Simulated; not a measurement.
# Ta2NbO3: one candidate of a structure search, part 3 of 3

Aim: relax a trial structure of Ta2NbO3 and see where it ends.

DFT PBE, scalar-relativistic, plane waves, PAW. The steps go on from the part before.

## Step 6: Full relaxation

The end of the coarse run is made exact in the group found at a tolerance of 0.06 Å and reduced to its primitive cell.

Input file input.yaml:

```yaml
crystal:
  lattice:
    - [5.150743881, 0.0, 0.0]
    - [-2.5753719405, 4.4606750493, 0.0]
    - [0.0, 0.0, 3.2081533363]
  atoms:
    - { symbol: Ta, position: [0.3333333333, 0.6666666667, 0.0] }
    - { symbol: Ta, position: [0.6666666667, 0.3333333333, 0.0] }
    - { symbol: Nb, position: [0.0, 0.0, 0.0] }
    - { symbol: O, position: [0.5, 0.0, 0.5] }
    - { symbol: O, position: [0.5, 0.5, 0.5] }
    - { symbol: O, position: [0.0, 0.5, 0.5] }
basis:
  ecutwfc: 420
kpoints:
  mp_grid: { grid: [12, 12, 12] }
hamiltonian:
  xc: pbe
scf:
  occupations: { method: gaussian, width: 0.1 }
output:
  forces: true
  stress: true
  eigenvalues: true
  write_density: true
  write_potential: true
  elf: true
  volumetric_format: npy
relax:
  adjacent_minimum: "off"
  f_tol: 0.01
  max_steps: 80
  cell: { stress_tol: 0.05 }
```

Started as:

```
> dft run input.yaml --threads 1 --pin off --max-ram 2560MiB --backend cpu --events-out ev --progress --plain --runs-dir out
```

Output:

```text
Warning: RAYON_NUM_THREADS=1 ignored (pool sized by the plan → 1); use --threads N
Engine: dft, x86_64-unknown-linux-gnu
Pseudopotentials: kind: paw
Pseudopotential: Ta, paw, valence charge 13, recommended cutoff 420 eV (normal), Ta.paw
Pseudopotential: Nb, paw, valence charge 13, recommended cutoff 420 eV (normal), Nb.paw
Pseudopotential: O, paw, valence charge 6, recommended cutoff 420 eV (normal), O.paw
Functional definition: PBE
  parameter kappa = 0.804
  parameter beta = 0.06672455060314922
  exchange = pbe_x(kappa = kappa, mu = beta*pi^2/3)
  correlation = pbe_c(beta = beta)
Crystal: 6 atoms, lattice volume = 73.710 Å³
Basis set: ecut = 420 eV, 1433 PW (Γ), exchange–correlation on 72×72×48 points (8 copies of the dense FFT grid, shifted against one another)
Bands: 35, of which v1, the nominal top of the filled ones, is band 29 counted from 1 (28 counted from 0)
Symmetry: 24 space group operations
Space group: P6/mmm (ITA 191), of the structure as read, at distance tolerance 4.2e-5 Å
k-points: 133 of 1728
Non-local potential: Ta, projectors of the file, l = 0: 3, l = 1: 2, l = 2: 2, l = 3: 1
Non-local potential: Nb, projectors of the file, l = 0: 3, l = 1: 2, l = 2: 2, l = 3: 1
Non-local potential: O, projectors of the file, l = 0: 2, l = 1: 2, l = 2: 1
PAW form: soft (Blöchl's): semilocal exchange-correlation on the pseudo side does not see the compensation charge
PAW one-centre angular grid: Ta, 590 points (default); XC on 64 Gauss nodes
PAW one-centre angular grid: Nb, 590 points (default); XC on 64 Gauss nodes
PAW one-centre angular grid: O, 110 points (default); XC on 64 Gauss nodes
Initial density: superposition of atomic densities (neutral atoms: chi_scale 0, normalization atom), corrected by the library's trained network
Initial wavefunctions: pseudopotential atomic-orbital guess
Functional: x = pbe(κ = 0.804, μ = 0.2195149727645171), c = pbe(β = 0.06672455060314922)
SCF iter   1: F=—  HF=-26117.796488 eV  |F-HF|=—  |Δ(HF+E_count)|=         —  Δρ=1.27e-2  dr2=8.64e-2  ethr=1.77e-3  ⟨swp⟩=5.0  Hψ=18534  notcnv=0
preconditioner: auto → Kerker (q_TF=auto, 2.614 Å⁻¹)  [metal: Δε(μ)=0.005 eV  Ē_g=9.304 eV  σ=0.100 eV  W_gap=0.03  n_scr=26 (ndim 8)  ℏωp=24.8 eV  f_vac=0.000  D(μ)=5.61/eV (n_scr^D=56)]
SCF iter   2: F=—  HF=-26117.780788 eV  |F-HF|=—  |Δ(HF+E_count)|=   1.57e-2  Δρ=5.60e-3  dr2=1.70e-2  ethr=1.52e-4  ⟨swp⟩=1.1  Hψ=5730  notcnv=0  defer=4
SCF iter   3: F=—  HF=-26117.777323 eV  |F-HF|=—  |Δ(HF+E_count)|=   3.47e-3  Δρ=1.47e-3  dr2=2.19e-3  ethr=2.98e-5  ⟨swp⟩=2.3  Hψ=6089  notcnv=0  defer=4
SCF iter   4: F=—  HF=-26117.776806 eV  |F-HF|=—  |Δ(HF+E_count)|=   5.17e-4  Δρ=3.22e-4  dr2=9.33e-5  ethr=3.84e-6  ⟨swp⟩=2.3  Hψ=6378  notcnv=0  defer=4
SCF iter   5: F=—  HF=-26117.776812 eV  |F-HF|=—  |Δ(HF+E_count)|=   6.23e-6  Δρ=8.61e-5  dr2=8.09e-6  ethr=1.64e-7  ⟨swp⟩=2.3  Hψ=6686  notcnv=0  defer=4
SCF iter   6: F=—  HF=-26117.776812 eV  |F-HF|=—  |Δ(HF+E_count)|=   8.82e-8  Δρ=1.86e-5  dr2=1.98e-7  ethr=1.42e-8  ⟨swp⟩=2.4  Hψ=6599  notcnv=0  defer=4
SCF iter   7: F=-26117.776812 eV  HF=-26117.776812 eV  |F-HF|=3.59e-9  |Δ(HF+E_count)|=   4.69e-8  Δρ=4.02e-6  dr2=1.48e-8  ethr=1.75e-10  ⟨swp⟩=11.9  Hψ=30511  notcnv=0
SCF 1 converged in 7 iterations: F = -26117.776812 eV  dr2 = 1.48e-8
relax step   1: F+E_penalty+E_count = -26117.77681231 eV  Δ(F+E_penalty+E_count) = +0.000e0 eV  max|allowed force component| = 8.250e-17 eV/Å  Δτ_max = 0.0000 Å  P = +0.083 GPa  Ω = 73.710 Å³  (7 SCF iters, dr2 threshold 1.00e-7 eV, accepted)
Crystal: 6 atoms, lattice volume = 73.448 Å³
Initial density: handed on by an earlier stage of this run
Initial wavefunctions: those handed on with the density
iter 1 solved again at ethr=5.16e-5 eV; its pass at ethr=3.10e-3 eV (dr2=2.94e-2 eV) is discarded
SCF iter   1: F=—  HF=-26117.780032 eV  |F-HF|=—  |Δ(HF+E_count)|=         —  Δρ=3.59e-3  dr2=2.95e-2  ethr=5.16e-5  ⟨swp⟩=1.7  Hψ=22123  notcnv=0
preconditioner: auto → Kerker (q_TF=auto, 2.615 Å⁻¹)  [metal: Δε(μ)=0.006 eV  Ē_g=9.222 eV  σ=0.100 eV  W_gap=0.03  n_scr=26 (ndim 8)  ℏωp=24.9 eV  f_vac=0.000  D(μ)=5.62/eV (n_scr^D=56)]
SCF iter   2: F=—  HF=-26117.777819 eV  |F-HF|=—  |Δ(HF+E_count)|=   2.21e-3  Δρ=1.65e-3  dr2=6.56e-3  ethr=5.16e-5  ⟨swp⟩=1.0  Hψ=4655  notcnv=0
SCF iter   3: F=—  HF=-26117.777143 eV  |F-HF|=—  |Δ(HF+E_count)|=   6.77e-4  Δρ=2.62e-4  dr2=7.39e-5  ethr=1.15e-5  ⟨swp⟩=1.4  Hψ=4729  notcnv=0
SCF iter   4: F=—  HF=-26117.777139 eV  |F-HF|=—  |Δ(HF+E_count)|=   3.03e-6  Δρ=9.38e-5  dr2=7.11e-6  ethr=1.30e-7  ⟨swp⟩=2.4  Hψ=7214  notcnv=0
iter 5 did not close the SCF: its close was put off for the readings that it lacked (scf_convergence_deferred on its scf_iter line)
SCF iter   5: F=-26117.777138 eV  HF=-26117.777138 eV  |F-HF|=1.03e-8  |Δ(HF+E_count)|=   1.13e-6  Δρ=2.42e-5  dr2=3.79e-7  ethr=1.25e-8  ⟨swp⟩=2.0  Hψ=6138  notcnv=0
SCF iter   6: F=-26117.777138 eV  HF=-26117.777138 eV  |F-HF|=3.75e-9  |Δ(HF+E_count)|=   5.11e-8  Δρ=5.11e-6  dr2=1.71e-8  ethr=6.65e-10  ⟨swp⟩=6.9  Hψ=30975  notcnv=0
SCF 2 converged in 6 iterations: F = -26117.777138 eV  dr2 = 1.71e-8
relax step   2: F+E_penalty+E_count = -26117.77713840 eV  Δ(F+E_penalty+E_count) = -3.261e-4 eV  max|allowed force component| = 5.320e-17 eV/Å  Δτ_max = 0.0000 Å  P = +0.658 GPa  Ω = 73.448 Å³  energy of the carried Pulay correction = +1.056e-3 eV  (6 SCF iters, dr2 threshold 6.00e-7 eV, rejected (line search))
Crystal: 6 atoms, lattice volume = 73.739 Å³
iter 1 solved again at ethr=1.90e-5 eV; its pass at ethr=3.10e-3 eV (dr2=1.08e-2 eV) is discarded
SCF iter   1: F=—  HF=-26117.778973 eV  |F-HF|=—  |Δ(HF+E_count)|=         —  Δρ=2.22e-3  dr2=1.11e-2  ethr=1.90e-5  ⟨swp⟩=2.2  Hψ=23067  notcnv=0
preconditioner: auto → Kerker (q_TF=auto, 2.614 Å⁻¹)  [metal: Δε(μ)=0.003 eV  Ē_g=9.210 eV  σ=0.100 eV  W_gap=0.02  n_scr=26 (ndim 8)  ℏωp=24.8 eV  f_vac=0.000  D(μ)=5.75/eV (n_scr^D=68)]
SCF iter   2: F=—  HF=-26117.778106 eV  |F-HF|=—  |Δ(HF+E_count)|=   8.68e-4  Δρ=1.01e-3  dr2=2.38e-3  ethr=1.90e-5  ⟨swp⟩=1.0  Hψ=4655  notcnv=0
SCF iter   3: F=—  HF=-26117.777830 eV  |F-HF|=—  |Δ(HF+E_count)|=   2.76e-4  Δρ=1.80e-4  dr2=4.18e-5  ethr=4.18e-6  ⟨swp⟩=1.1  Hψ=4673  notcnv=0
SCF iter   4: F=—  HF=-26117.777832 eV  |F-HF|=—  |Δ(HF+E_count)|=   1.55e-6  Δρ=7.67e-5  dr2=4.14e-6  ethr=7.33e-8  ⟨swp⟩=2.3  Hψ=6313  notcnv=0
SCF iter   5: F=—  HF=-26117.777831 eV  |F-HF|=—  |Δ(HF+E_count)|=   5.42e-7  Δρ=2.11e-5  dr2=3.09e-7  ethr=7.27e-9  ⟨swp⟩=2.0  Hψ=6579  notcnv=0
SCF iter   6: F=—  HF=-26117.777831 eV  |F-HF|=—  |Δ(HF+E_count)|=   5.08e-8  Δρ=5.16e-6  dr2=1.44e-8  ethr=5.41e-10  ⟨swp⟩=2.1  Hψ=7079  notcnv=0
SCF iter   7: F=—  HF=-26117.777831 eV  |F-HF|=—  |Δ(HF+E_count)|=   5.22e-9  Δρ=9.27e-7  dr2=8.96e-10  ethr=2.52e-11  ⟨swp⟩=2.0  Hψ=6450  notcnv=0
SCF iter   8: F=-26117.777831 eV  HF=-26117.777831 eV  |F-HF|=3.64e-12  |Δ(HF+E_count)|=  1.35e-10  Δρ=1.91e-7  dr2=1.80e-11  ethr=1.00e-12  ⟨swp⟩=6.6  Hψ=22688  notcnv=0
the search or the solves at the SCF's close seem to have found levels that the self-consistency loop had missed (the run counts 1). By its estimate they hold under 1e-12 electrons; where the run keeps them, the occupations were computed again with them
SCF 3 converged in 8 iterations: F = -26117.777831 eV  dr2 = 1.80e-11
relax step   3: F+E_penalty+E_count = -26117.77783117 eV  Δ(F+E_penalty+E_count) = -1.019e-3 eV  max|allowed force component| = 8.095e-17 eV/Å  Δτ_max = 0.0000 Å  P = -0.107 GPa  Ω = 73.739 Å³  energy of the carried Pulay correction = -2.932e-5 eV  (8 SCF iters, accepted)
[... 12 lines left out ...]
relax step   4: F+E_penalty+E_count = -26117.77806110 eV  Δ(F+E_penalty+E_count) = -2.299e-4 eV  max|allowed force component| = 7.247e-17 eV/Å  Δτ_max = 0.0000 Å  P = +0.022 GPa  Ω = 73.690 Å³  energy of the carried Pulay correction = +1.499e-4 eV  (6 SCF iters, dr2 threshold 9.84e-8 eV, accepted)
Initial wavefunctions: pseudopotential atomic-orbital guess (no wavefunctions were taken with the density)
iter 1 solved again at ethr=7.21e-8 eV; its pass at ethr=3.10e-3 eV (dr2=4.11e-5 eV) is discarded
SCF iter   1: F=—  HF=-26117.777962 eV  |F-HF|=—  |Δ(HF+E_count)|=         —  Δρ=2.43e-5  dr2=5.13e-8  ethr=7.21e-8  ⟨swp⟩=3.0  Hψ=30646  notcnv=0
preconditioner: auto → Kerker (q_TF=auto, 2.614 Å⁻¹)  [metal: Δε(μ)=0.001 eV  Ē_g=9.212 eV  σ=0.100 eV  W_gap=0.01  n_scr=26 (ndim 8)  ℏωp=24.8 eV  f_vac=0.000  D(μ)=5.72/eV (n_scr^D=68)]
SCF iter   2: F=—  HF=-26117.777973 eV  |F-HF|=—  |Δ(HF+E_count)|=   1.03e-5  Δρ=1.27e-5  dr2=1.36e-8  ethr=9.01e-11  ⟨swp⟩=2.1  Hψ=8506  notcnv=0
SCF iter   3: F=—  HF=-26117.777973 eV  |F-HF|=—  |Δ(HF+E_count)|=   5.16e-8  Δρ=5.82e-7  dr2=1.00e-10  ethr=2.38e-11  ⟨swp⟩=2.0  Hψ=6740  notcnv=0
iter 4 did not close the SCF: its close was put off for the readings that it lacked (scf_convergence_deferred on its scf_iter line)
SCF iter   4: F=-26117.777973 eV  HF=-26117.777973 eV  |F-HF|=7.28e-12  |Δ(HF+E_count)|=  9.82e-11  Δρ=1.77e-7  dr2=1.45e-11  ethr=1.00e-12  ⟨swp⟩=1.0  Hψ=4661  notcnv=0
iter 5 did not close the SCF: its close was put off for the readings that it lacked (scf_convergence_deferred on its scf_iter line)
SCF iter   5: F=-26117.777973 eV  HF=-26117.777973 eV  |F-HF|=1.09e-11  |Δ(HF+E_count)|=  3.64e-12  Δρ=6.14e-8  dr2=2.92e-12  ethr=1.00e-12  ⟨swp⟩=1.0  Hψ=4655  notcnv=0
iter 6 did not close the SCF: its close was put off for the readings that it lacked (scf_convergence_deferred on its scf_iter line)
SCF iter   6: F=-26117.777973 eV  HF=-26117.777973 eV  |F-HF|=1.09e-11  |Δ(HF+E_count)|=  3.64e-12  Δρ=1.98e-8  dr2=2.89e-13  ethr=1.00e-12  ⟨swp⟩=1.0  Hψ=4655  notcnv=0
iter 7 did not close the SCF: its close was put off for the readings that it lacked (scf_convergence_deferred on its scf_iter line)
SCF iter   7: F=-26117.777973 eV  HF=-26117.777973 eV  |F-HF|=0.00e0  |Δ(HF+E_count)|=  1.09e-11  Δρ=7.16e-9  dr2=4.07e-14  ethr=1.00e-12  ⟨swp⟩=1.0  Hψ=4655  notcnv=0
SCF iter   8: F=-26117.777973 eV  HF=-26117.777973 eV  |F-HF|=1.09e-11  |Δ(HF+E_count)|=  3.64e-12  Δρ=1.31e-9  dr2=1.72e-15  ethr=1.00e-12  ⟨swp⟩=3.0  Hψ=15010  notcnv=0
SCF 5 converged in 8 iterations: F = -26117.777973 eV  dr2 = 1.72e-15
relax step   5: F+E_penalty+E_count = -26117.77797280 eV  Δ(F+E_penalty+E_count) = +8.830e-5 eV  max|allowed force component| = 7.556e-17 eV/Å  Δτ_max = 0.0000 Å  P = +0.020 GPa  Ω = 73.690 Å³  stress off target by 3.64e-2 GPa  SCF on the basis re-selected at this cell (its energy is not comparable with the rows above)  (8 SCF iters)
basis re-selected at this cell: Δ(F+E_penalty+E_count) = +8.830e-5 eV, ΔP = -0.003 GPa vs the last step (what re-selecting the basis moved, of the pressure what is left beyond the Pulay correction that the steps carried, after the strain that the cell walked since its last selection, with what the two solves' SCF thresholds leave and, on support functions, any second-order correction that the steps lacked; it is no measure of the basis error at this ecutwfc). This SCF's stress stands 3.64e-2 GPa from its target on what of the cell is left free (relax.cell.stress_tol is 5.00e-2 GPa) and its largest allowed force component is 7.56e-17 eV/Å (relax.f_tol is 1.00e-2 eV/Å): within both
SCF converged after 8 iterations
Free energy (F): -26117.777973 eV
Harris-Foulkes:  -26117.777973 eV  (|F-HF|=1.09e-11)
Internal energy: -26117.749355 eV  (E = F + TS)
E sigma→0 (E₀):  -26117.763664 eV
Entropy (-TS):   -0.028618 eV (-4.770 meV/atom)
Fermi energy:    17.447058 eV
--- Per-component energies (eV) ---
  E_band       = -264.398915
  E_kinetic    = 1653.695512
  E_local      = -2699.192747  (includes V_loc(G=0)·N_el)
  E_nonlocal   = 295.013784
  E_hartree    = 914.409526
  E_xc         = -832.652508
  E_vxc        = -902.273200  (∫ρ·V_xc dr)
  E_paw        = -20340.831237  (= ΣΔE_a)
  E_vpaw       = -440.468817  (= ΣTr[D̂ρ^β])
  E_aug_tail   = 0.007501  (compensation charges beyond the density's cutoff)
  E_ewald      = -5108.199185
  E_smearing   = -0.028618  (= −TS)
  E_closure    = 0.000000  (closes the sum)
  Σ components = -26117.777973   (vs F -26117.777973, Δ=0.00e0)
--- Forces (eV/Å), atoms counted from 1 ---
  atom   1  Ta     0.00000000    -0.00000000     0.00000000
  atom   2  Ta     0.00000000     0.00000000     0.00000000
  atom   3  Nb     0.00000000    -0.00000000     0.00000000
  atom   4  O      0.00000000     0.00000000     0.00000000
  atom   5  O      0.00000000     0.00000000     0.00000000
  atom   6  O     -0.00000000     0.00000000     0.00000000
  max |Σ_I F_I| component: 2.78e-17 eV/Å
--- Stress (GPa, compression-positive) ---
        0.011086      -0.000000       0.000000
       -0.000000       0.011086       0.000000
        0.000000       0.000000       0.036438
  P = ⅓ Tr σ = 0.0195 GPa (0.195 kbar)
--- Band table (eV; the first three rows and the last of 133) ---
  k-point 0: bands = ["-51.8916", "-51.8426", "-37.5309", "-18.5771", "-18.5771", "-18.5265", "-18.3980", "-18.1352", "-18.1352", "-13.6892", "-13.5437", "-13.5437", "-4.2136", "-2.3069", "-2.3069", "7.1830", "9.9564", "9.9564", "10.3473", "10.3473", "11.7760", "12.5196", "13.0749", "13.0749", "13.7709", "15.3270", "16.8464", "16.8464", "17.6071", "17.6071", "17.7301", "17.7301", "18.7078", "18.9222", "18.9222"]
  k-point 1: bands = ["-51.8907", "-51.8418", "-37.5292", "-18.5716", "-18.5716", "-18.5566", "-18.4202", "-18.1325", "-18.1325", "-13.7104", "-13.5415", "-13.5415", "-4.1300", "-2.3444", "-2.3444", "7.3377", "9.9792", "9.9792", "10.2992", "10.2992", "11.1743", "12.9706", "12.9706", "13.0555", "13.7848", "15.5202", "16.8796", "16.8796", "17.7014", "17.7014", "17.8371", "17.8371", "18.8662", "18.8662", "18.8812"]
  k-point 2: bands = ["-51.8884", "-51.8395", "-37.5244", "-18.6378", "-18.5565", "-18.5565", "-18.4805", "-18.1250", "-18.1250", "-13.7677", "-13.5354", "-13.5354", "-3.8986", "-2.4458", "-2.4458", "7.7777", "10.0433", "10.0433", "10.1453", "10.1453", "10.2791", "12.7885", "12.7885", "13.8060", "13.8230", "16.0831", "16.9663", "16.9663", "17.6448", "17.6448", "18.1403", "18.1403", "18.8427", "18.8427", "19.3449"]
  k-point 132: bands = ["-51.8546", "-51.8546", "-37.5055", "-18.8385", "-18.8385", "-18.5353", "-18.2994", "-18.2994", "-18.0337", "-13.9989", "-13.5150", "-13.5150", "-2.8777", "-2.8777", "-2.8707", "9.2125", "9.2125", "10.1420", "10.1420", "10.2777", "11.0073", "11.0192", "12.6555", "12.6555", "14.5804", "15.9622", "15.9622", "17.3424", "17.3424", "18.4242", "18.4242", "20.2109", "20.4443", "20.4443", "20.6302"]
--- Relaxed structure (4 steps of the walk, 3 accepted, 1 SCFs on fresh bases) ---
  F+E_penalty+E_count = -26117.77797280 eV   max|allowed force component| = 7.556e-17 eV/Å   (the final SCF, on the basis selected at the relaxed cell)
  cell:  # Å, volume = 73.6901 Å³
    - [5.142215219370675, 0.0, -3.35173413952989e-34]
    - [-2.5711076096853374, 4.453289011701973, 1.334374491933832e-34]
    - [-2.0876357494358405e-34, -2.456042058159813e-35, 3.2179400909133156]
  atoms:
    - { symbol: Ta, position: [0.33333333333333326, 0.6666666666666667, 4.660714926956744e-36] }
    - { symbol: Ta, position: [0.6666666666666666, 0.3333333333333333, 4.582547800299188e-36] }
    - { symbol: Nb, position: [9.80806428958147e-37, -4.4974740442272685e-36, -1.2223384431075238e-35] }
    - { symbol: O, position: [0.49999999999999994, -1.7989896176909087e-36, 0.49999999999999994] }
    - { symbol: O, position: [0.49999999999999994, 0.49999999999999994, 0.49999999999999994] }
    - { symbol: O, position: [2.1677772211668036e-35, 0.49999999999999994, 0.49999999999999994] }
```

It took 52 s on 1 thread of Intel Xeon 6975P-C (Granite Rapids), shared host; peak memory 0.58 GiB.

Step by step:

| step | E - E(step 1) (eV/cell) | largest force component (eV/Å) | pressure (GPa) | volume (Å³) |
| --- | --- | --- | --- | --- |
| 1 | 0.0000 | 0.0000 | 0.08 | 73.71 |
| 2 | -0.0003 | 0.0000 | 0.66 | 73.45 |
| 3 | -0.0010 | 0.0000 | -0.11 | 73.74 |
| 4 | -0.0012 | 0.0000 | 0.02 | 73.69 |
| 5 | -0.0012 | 0.0000 | 0.02 | 73.69 |

Step 1 is the start. Step 5 repeats the geometry before it on a plane-wave basis chosen anew for that cell, so its energy need not be comparable with the rows above. Step 2 was tried and not accepted.

|  | before | after | change |
| --- | --- | --- | --- |
| a (Å) | 5.151 | 5.142 | -0.2 % |
| b (Å) | 5.151 | 5.142 | -0.2 % |
| c (Å) | 3.208 | 3.218 | +0.3 % |
| volume (Å³/atom) | 12.28 | 12.28 | 0.0 % |
| shortest distance (Å) | 2.187 | 2.189 | +0.1 % |
| space group (0.01 Å) | P6/mmm | P6/mmm | same |

Forces and stress were held to the start's 24 operations: a distortion of lower symmetry was not tested.

Density in a lattice plane of the grid's cell (edges 5.14 and 5.14 Å, at 0.000 of the third edge), which holds Ta and Nb.

Ten even steps from '0' (0.24 e/Å³) to '9' (5.03 e/Å³):
```
996310000000000000013799
853100000000000000014689
310000001222100000012455
000000135665310000001111
000001468887410000000000
000014787786300000000000
000036876885100000000000
000147888752000000000000
000136776420000000110000
000123432100000123432100
000001100000002467763100
000000000000025788874100
000000000000158867863000
000000000000368778741000
000000000001478886410000
011110000001356653100000
355421000000122210000001
898641000000000000000135
999731000000000000001369
899620000000000000002699
```
Columns run along the first of these edges and rows up along the second, over one cell in 24 and 20 even steps from the bottom left corner. Atoms in the plane (fractional): Ta at (0.33, 0.67), Ta at (0.67, 0.33), Nb at (0.00, 1.00).

ELF in the same plane.

Ten even steps from ' ' (0.06) to '@' (0.77):
```
==%%@@%%++--==++==--::....::--==++==--++%%@@%%==
@@@@%%++==++++==--::----::::--==++====**@@@@@@%%
%%**====++++====++**####++==--++++====++%%@@@@@@
==--==++++==++##@@@@@@@@%%++==++++==--==++**##**
--==++++==++%%%%##**##@@%%++==++++==----======--
++++==--++%%%%==....**@@%%==--==++++============
++==----##@@**..  --%%@@++::--==++++++++**++++++
--::::==%%@@##==++%%@@**::::------============--
::::::==%%@@@@%%@@%%++::..::::::--==++++==--::::
::..::==**%%%%%%**==::..::..::==**%%%%%%**==::..
::::::--==++++==--::::::..::++%%@@%%@@@@%%==::::
----============------::::**@@%%++==##@@%%==::::
++++++++**++++++++==--::++@@%%--  ..**@@##----==
++============++++==--==%%@@**....==%%%%++--==++
----======----==++++==++%%@@##**##%%%%++==++++==
==**##**++==--==++++==++%%@@@@@@@@##++==++++==--
%%@@@@@@%%++====++++--==++####**++====++++====**
@@%%@@@@@@**====++==--::::----::--==++++==++%%@@
====%%@@%%++--==++==--::....::--==++==--++%%@@%%
  --%%@@##==--==++==--::::::--==++==--==##@@%%--
```
Columns run along the first of these edges and rows up along the second, over one cell in 24 and 20 even steps from the bottom left corner. Atoms in the plane (fractional): Ta at (0.33, 0.67), Ta at (0.67, 0.33), Nb at (0.00, 1.00).

Both are smooth fields of the valence electrons: close to the nuclei they are not physical.

The highest ELF values outside the cores: 0.83 in the shell around O, 0.6 Å from O; 0.54 on the Nb–Nb line, 1.5 Å from Nb; 0.49 on the Ta–Nb line, 1.4 Å from Ta.

## Step 7: Summary of results

What follows sums up all 3 parts. Changes of volume or cell count from the first structure of part 1.

```
                                                              quantity                                                                       value
                                symmetry at the end (tolerance 0.05 Å)                                                space group P6/mmm (No. 191)
                                                     conventional cell  a = 5.142 Å, b = 5.142 Å, c = 3.218 Å, α = 90.00°, β = 90.00°, γ = 120.00°
                                                                volume                                                               12.28 Å³/atom
energy over the elements (uncorrected; H, N, O, F and Cl as molecules)                                                               -1.01 eV/atom
                                                       gap on the mesh                                                                none (metal)
```

The space group P6/mmm (No. 191) is kept, and the volume per atom grows by 4.2 % from the first guess. A negative formation energy is needed for stability but isn't enough; other structures and compounds were not set against it here. No finished test with a distortion of lower symmetry is shown, so the end may be a saddle point. The runs treat Ta without spin-orbit coupling. A spin-polarised run here lost its starting moments, which speaks against magnetism, though one start doesn't rule it out. Other magnetic orders were not searched.
